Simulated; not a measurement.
# Au: stackings, part 3 of 4

Aim: for Au, find how other stackings of the layers compare in energy and gap.

DFT PBE, scalar-relativistic, plane waves, PAW. This is a trial structure built by rule; it need not be a known or stable form of this composition.

**18. The log goes on: stacking ABCBABACB**

The log, continued:

```text
Entropy (-TS):   -0.015168 eV (-1.685 meV/atom)
Fermi energy:    19.158236 eV
--- Per-component energies (eV) ---
  E_band       = -2068.166794
  E_kinetic    = 5437.105058
  E_local      = -16054.892223  (includes V_loc(G=0)·N_el)
  E_nonlocal   = 669.468863
  E_hartree    = 6803.742067
  E_xc         = -2048.933616
  E_vxc        = -2472.796633  (∫ρ·V_xc dr)
  E_paw        = -87360.845245  (= ΣΔE_a)
  E_vpaw       = -3254.548564  (= ΣTr[D̂ρ^β])
  E_aug_tail   = 0.012596  (compensation charges beyond the density's cutoff)
  E_ewald      = -25789.566634
  E_smearing   = -0.015168  (= −TS)
  E_closure    = -0.000000  (closes the sum)
  Σ components = -118343.924302   (vs F -118343.924302, Δ=0.00e0)
--- Forces (eV/Å), atoms counted from 1 ---
  atom   1  Au     0.00000000    -0.00000000    -0.00181213
  atom   2  Au    -0.00000000     0.00000000     0.00095321
  atom   3  Au    -0.00000000     0.00000000     0.00062169
  atom   4  Au    -0.00000000     0.00000000    -0.00121858
  atom   5  Au     0.00000000    -0.00000000    -0.00230492
  atom   6  Au    -0.00000000     0.00000000     0.00318755
  atom   7  Au     0.00000000    -0.00000000     0.00313855
  atom   8  Au    -0.00000000     0.00000000     0.00009470
  atom   9  Au     0.00000000     0.00000000    -0.00266007
  max |Σ_I F_I| component: 2.80e-9 eV/Å
--- Stress (GPa, compression-positive) ---
        0.030781      -0.000000       0.000000
       -0.000000       0.030781       0.000000
        0.000000       0.000000       0.030884
  P = ⅓ Tr σ = 0.0308 GPa (0.308 kbar)
--- Band table (eV; the first three rows and the last of 101) ---
  k-point 0: bands = ["-86.0758", "-86.0626", "-86.0618", "-86.0512", "-86.0474", "-86.0432", "-86.0340", "-86.0324", "-86.0282", "-37.6038", "-37.5818", "-37.5541", "-37.5468", "-37.4948", "-37.4916", "-37.4633", "-37.4633", "-37.4485", "-37.4480", "-37.4480", "-37.4426", "-37.4426", "-37.4399", "-37.4399", "-37.4355", "-37.4355", "-37.4348", "-37.4240", "-37.4240", "-37.4198", "-37.4198", "-37.4165", "-37.4133", "-37.4133", "-37.4078", "-37.4078", "9.8852", "10.2741", "10.2997", "11.3117", "11.3216", "12.1747", "12.1791", "12.3298", "12.3452", "14.5898", "14.5967", "14.6489", "14.6549", "14.7534", "14.7676", "14.7676", "14.8044", "14.8044", "14.8128", "14.8128", "14.8617", "14.8617", "14.8902", "14.8902", "14.9475", "14.9475", "15.0190", "15.0190", "15.0633", "15.0633", "15.1011", "15.1011", "15.5030", "15.5050", "15.9412", "15.9412", "16.0069", "16.0069", "16.1475", "16.1475", "16.2945", "16.2945", "16.4471", "16.4471", "16.7834", "16.7834", "16.8469", "16.8469", "17.1190", "17.1190", "17.1640", "17.1640", "17.7389", "17.7429", "22.7955", "22.8327", "26.6670", "26.6888", "30.9407", "30.9966", "33.2565", "33.4754", "33.5934", "33.7437", "33.8387", "34.0696", "34.2629"]
  k-point 1: bands = ["-86.0758", "-86.0626", "-86.0618", "-86.0512", "-86.0474", "-86.0432", "-86.0340", "-86.0324", "-86.0282", "-37.6042", "-37.5781", "-37.5652", "-37.5327", "-37.5124", "-37.4748", "-37.4633", "-37.4633", "-37.4572", "-37.4480", "-37.4480", "-37.4427", "-37.4427", "-37.4398", "-37.4398", "-37.4355", "-37.4355", "-37.4303", "-37.4240", "-37.4240", "-37.4198", "-37.4198", "-37.4175", "-37.4133", "-37.4133", "-37.4078", "-37.4078", "9.9300", "10.0677", "10.5818", "10.9347", "11.6834", "11.9812", "12.2788", "12.3218", "12.3433", "14.5676", "14.5980", "14.7035", "14.7257", "14.7407", "14.7714", "14.7714", "14.7921", "14.7921", "14.8218", "14.8218", "14.8546", "14.8546", "14.9077", "14.9077", "14.9361", "14.9361", "15.0187", "15.0305", "15.0305", "15.0408", "15.0408", "15.1130", "15.1130", "15.9235", "15.9235", "16.0322", "16.0322", "16.1622", "16.1622", "16.1643", "16.2432", "16.2432", "16.5079", "16.5079", "16.6918", "16.6918", "16.9364", "16.9364", "16.9424", "17.0666", "17.0666", "17.1862", "17.1862", "18.3414", "22.0419", "23.9607", "25.2760", "28.1237", "29.5735", "32.1993", "33.0403", "33.4294", "33.6353", "33.7045", "33.8171", "34.0312", "34.3323"]
  k-point 2: bands = ["-86.0756", "-86.0625", "-86.0616", "-86.0510", "-86.0472", "-86.0430", "-86.0339", "-86.0322", "-86.0280", "-37.6024", "-37.5803", "-37.5534", "-37.5462", "-37.4956", "-37.4924", "-37.4670", "-37.4645", "-37.4517", "-37.4498", "-37.4491", "-37.4469", "-37.4441", "-37.4436", "-37.4411", "-37.4390", "-37.4366", "-37.4354", "-37.4273", "-37.4250", "-37.4231", "-37.4209", "-37.4180", "-37.4158", "-37.4142", "-37.4115", "-37.4087", "9.9773", "10.3640", "10.3896", "11.3986", "11.4085", "12.2601", "12.2644", "12.4064", "12.4213", "14.5060", "14.5342", "14.6025", "14.6297", "14.7252", "14.7329", "14.7778", "14.7874", "14.8204", "14.8478", "14.8595", "14.8657", "14.8724", "14.9097", "14.9418", "14.9615", "15.0000", "15.0000", "15.0552", "15.0700", "15.0769", "15.1152", "15.1533", "15.3562", "15.3904", "15.8893", "15.9052", "15.9503", "15.9531", "16.1426", "16.1562", "16.2815", "16.3159", "16.4606", "16.4975", "16.6568", "16.6791", "16.7735", "16.8661", "16.9572", "17.0463", "17.1248", "17.1736", "18.2751", "18.2883", "22.8284", "22.8628", "26.7176", "26.7373", "31.0012", "31.0506", "33.3255", "33.5432", "33.6495", "33.8062", "33.9165", "34.1053", "34.3080"]
  k-point 100: bands = ["-86.0682", "-86.0558", "-86.0552", "-86.0439", "-86.0385", "-86.0383", "-86.0278", "-86.0244", "-86.0229", "-37.5728", "-37.5725", "-37.5704", "-37.5527", "-37.5521", "-37.5520", "-37.5473", "-37.5470", "-37.5441", "-37.5378", "-37.5372", "-37.5351", "-37.5276", "-37.5213", "-37.5197", "-37.5157", "-37.5066", "-37.4992", "-37.4910", "-37.4889", "-37.4841", "-37.4757", "-37.4682", "-37.4604", "-37.4598", "-37.4526", "-37.4506", "13.4339", "13.4805", "13.5156", "13.5627", "13.5708", "13.6540", "13.6941", "13.7327", "13.7666", "13.8576", "13.9146", "13.9691", "14.0965", "14.1170", "14.1560", "14.3421", "14.3465", "14.4250", "14.7565", "14.7765", "14.8201", "14.8204", "14.8462", "14.8636", "14.8661", "14.9187", "14.9194", "15.6988", "15.7273", "15.7376", "15.8609", "15.9865", "15.9901", "16.2632", "16.2791", "16.4820", "16.8828", "16.9305", "16.9368", "17.0241", "17.0441", "17.0623", "17.1206", "17.1210", "17.1486", "21.3655", "21.5059", "21.5635", "21.7782", "21.8054", "21.9265", "22.1372", "22.3869", "22.6073", "23.2611", "23.3282", "23.6790", "23.8618", "24.3398", "24.5241", "24.8140", "25.0391", "25.4795", "26.0492", "26.4461", "26.7859", "26.9118"]
--- Relaxed structure (4 steps of the walk, 4 accepted, 1 SCFs on fresh bases) ---
  F+E_penalty+E_count = -118343.92430233 eV   max|allowed force component| = 3.188e-3 eV/Å   (the final SCF, on the basis selected at the relaxed cell)
  cell:  # Å, volume = 161.7998 Å³
    - [2.9350552721744996, -2.9044892299738744e-11, 3.4343835730476924e-33]
    - [-1.4675276360620961, 2.541832427229089, -1.7057480777483405e-34]
    - [2.590177131059198e-32, 1.3468921081507826e-32, 21.687758720816305]
  atoms:
    - { symbol: Au, position: [-1.6447748512725933e-17, -1.918903993097506e-17, -0.00032510420700233893] }
    - { symbol: Au, position: [0.33333333333333326, 0.6666666666666666, 0.11092383081890365] }
    - { symbol: Au, position: [0.6666666666666665, 0.33333333333333326, 0.22211556271039118] }
    - { symbol: Au, position: [0.33333333333333326, 0.6666666666666666, 0.33323531402089523] }
    - { symbol: Au, position: [-1.6447748512725936e-17, -1.9189039930975063e-17, 0.4443456220430521] }
    - { symbol: Au, position: [0.33333333333333326, 0.6666666666666666, 0.5560959358444698] }
    - { symbol: Au, position: [-1.644774851272593e-17, -1.9189039930975063e-17, 0.6672274444961862] }
    - { symbol: Au, position: [0.6666666666666665, 0.33333333333333326, 0.7778714839928574] }
    - { symbol: Au, position: [0.33333333333333326, 0.6666666666666666, 0.8885099102802462] }
--- Löwdin populations: 9 sites ---
  site symbol       q [e]
     0     Au     18.8448
     1     Au     18.8469
     2     Au     18.8454
     3     Au     18.8447
     4     Au     18.8472
     5     Au     18.8478
     6     Au     18.8427
     7     Au     18.8403
     8     Au     18.8436
  spilling = 0.008167 (of n_electrons = 171.000000)
```

It took 13 min on 1 thread of Intel Xeon at 2.70GHz, shared host; peak memory 1.3 GiB.

Relaxation path:

| step | energy from step 1 (eV/cell) | largest force component (eV/Å) | pressure (GPa) | volume (Å³) |
| --- | --- | --- | --- | --- |
| 1 | 0.0000 | 0.0360 | -0.17 | 162.14 |
| 2 | -0.0074 | 0.0471 | 0.52 | 161.26 |
| 3 | -0.0092 | 0.0052 | -0.24 | 162.12 |
| 4 | -0.0096 | 0.0032 | 0.03 | 161.80 |
| 5 | -0.0095 | 0.0032 | 0.03 | 161.80 |

Step 1 is the start. Step 5 repeats the geometry before on a plane-wave basis chosen anew for that cell, so the energy can jump there without any move; the table keeps such jumps.

| input's cell | before | after | change |
| --- | --- | --- | --- |
| a (Å) | 2.917 | 2.935 | +0.6 % |
| b (Å) | 2.917 | 2.935 | +0.6 % |
| c (Å) | 22.001 | 21.688 | -1.4 % |
| volume (Å³/atom) | 18.02 | 17.98 | -0.2 % |

Largest move: Au7, 0.01 Å, apart from the change of the cell.

Per atom:

```
atom  Löwdin electrons
 Au1             18.84
 Au2             18.85
 Au3             18.85
 Au4             18.84
 Au5             18.85
 Au6             18.85
 Au7             18.84
 Au8             18.84
 Au9             18.84
```

The Löwdin counts miss 1.40 of the 171 electrons, which the atomic orbitals do not span, so they are no charges.

**19. The same system, input altered**

input.yaml

```yaml
crystal:
  lattice:
    - [2.9350552722, 0.0, 0.0]
    - [-1.4675276361, 2.5418324272, 0.0]
    - [0.0, 0.0, 21.6877587208]
  atoms:
    - { symbol: Au, position: [0.0, 0.0, -0.0003251042] }
    - { symbol: Au, position: [0.3333333333, 0.6666666667, 0.1109238308] }
    - { symbol: Au, position: [0.6666666667, 0.3333333333, 0.2221155627] }
    - { symbol: Au, position: [0.3333333333, 0.6666666667, 0.333235314] }
    - { symbol: Au, position: [0.0, 0.0, 0.444345622] }
    - { symbol: Au, position: [0.3333333333, 0.6666666667, 0.5560959358] }
    - { symbol: Au, position: [0.0, 0.0, 0.6672274445] }
    - { symbol: Au, position: [0.6666666667, 0.3333333333, 0.777871484] }
    - { symbol: Au, position: [0.3333333333, 0.6666666667, 0.8885099103] }
basis:
  ecutwfc: 420
kpoints:
  mp_grid: { grid: [18, 18, 3] }
hamiltonian:
  xc: pbe
scf:
  occupations: { method: gaussian, width: 0.1 }
  max_iter: "yes please"
output:
  forces: true
  eigenvalues: true
  stress: true
```

The run is started by

```
$ dft run input.yaml --threads 1 --pin off --max-ram 2560MiB --backend cpu --events-out ev --progress --plain --runs-dir out
```

Log:

```text
Error: YAML parse error: error: line 24 column 13: invalid u64
  --> <input>:24:13
   |
22 | scf:
23 |   occupations: { method: gaussian, width: 0.1 }
24 |   max_iter: "yes please"
   |             ^ invalid u64
25 | output:
26 |   forces: true
   |
```

It took 0.04 s on 1 thread of Intel Xeon at 2.70GHz, shared host; peak memory 0.027 GiB.

**20. What went wrong**

The run ended at the input check. It says: «line 24 column 13: invalid u64»

In the input, scf.max_iter is yes please. A value is not one that its key takes.

Remedy: delete scf.max_iter (the default then holds).

From the relaxation run:

```
excess energy (meV/atom) : -5.3
layer spacing (Å)        : 2.410
a (Å)                    : 2.935
gap on the mesh (eV)     : 0
```

**21. Building the stacking ABABCBABCB (hhhkhkhkhk)**

It is made as the one before and holds 10 Au.

The cell holds 10 Au: a = 2.917 Å, b = 2.917 Å, c = 24.445 Å, α = 90.00°, β = 90.00°, γ = 120.00°.

**22. The relaxation run**

input.yaml

```yaml
crystal:
  lattice:
    - [2.9171320383, 0.0, 0.0]
    - [-1.4585660191, 2.5263104513, 0.0]
    - [0.0, 0.0, 24.4452365421]
  atoms:
    - { symbol: Au, position: [0.0, 0.0, 0.0] }
    - { symbol: Au, position: [0.3333333333, 0.6666666667, 0.1] }
    - { symbol: Au, position: [0.0, 0.0, 0.2] }
    - { symbol: Au, position: [0.3333333333, 0.6666666667, 0.3] }
    - { symbol: Au, position: [0.6666666667, 0.3333333333, 0.4] }
    - { symbol: Au, position: [0.3333333333, 0.6666666667, 0.5] }
    - { symbol: Au, position: [0.0, 0.0, 0.6] }
    - { symbol: Au, position: [0.3333333333, 0.6666666667, 0.7] }
    - { symbol: Au, position: [0.6666666667, 0.3333333333, 0.8] }
    - { symbol: Au, position: [0.3333333333, 0.6666666667, 0.9] }
basis:
  ecutwfc: 420
kpoints:
  mp_grid: { grid: [18, 18, 2] }
hamiltonian:
  xc: pbe
scf:
  occupations: { method: gaussian, width: 0.1 }
output:
  forces: true
  stress: true
  eigenvalues: true
  populations: true
relax:
  adjacent_minimum: "off"
  f_tol: 0.01
  max_steps: 45
  cell: { stress_tol: 0.05 }
```

The run is started by

```
$ dft run input.yaml --threads 1 --pin off --max-ram 2560MiB --backend cpu --events-out ev --progress --plain --runs-dir out
```

Log (excerpt; [...] marks lines left out):

```text
Warning: RAYON_NUM_THREADS=1 ignored (pool sized by the plan → 1); use --threads N
[...]
[... 3 set-up lines as earlier in the session ...]
[...]
Crystal: 10 atoms, lattice volume = 180.151 Å³
Basis set: ecut = 420 eV, 3489 PW (Γ), exchange–correlation on 40×40×360 points (8 copies of the dense FFT grid, shifted against one another)
[...]
relax step   5: F+E_penalty+E_count = -131493.23038720 eV  Δ(F+E_penalty+E_count) = +9.434e-5 eV  max|allowed force component| = 6.553e-4 eV/Å  Δτ_max = 0.0000 Å  P = +0.002 GPa  Ω = 179.815 Å³  stress off target by 3.86e-3 GPa  SCF on the basis re-selected at this cell (its energy is not [...]
SCF converged after 4 iterations
Free energy (F): -131493.230387 eV
[...]
E sigma→0 (E₀):  -131493.222251 eV
Entropy (-TS):   -0.016273 eV (-1.627 meV/atom)
Fermi energy:    19.137092 eV
[...]
```

(Part 3 of 4 ends here.)
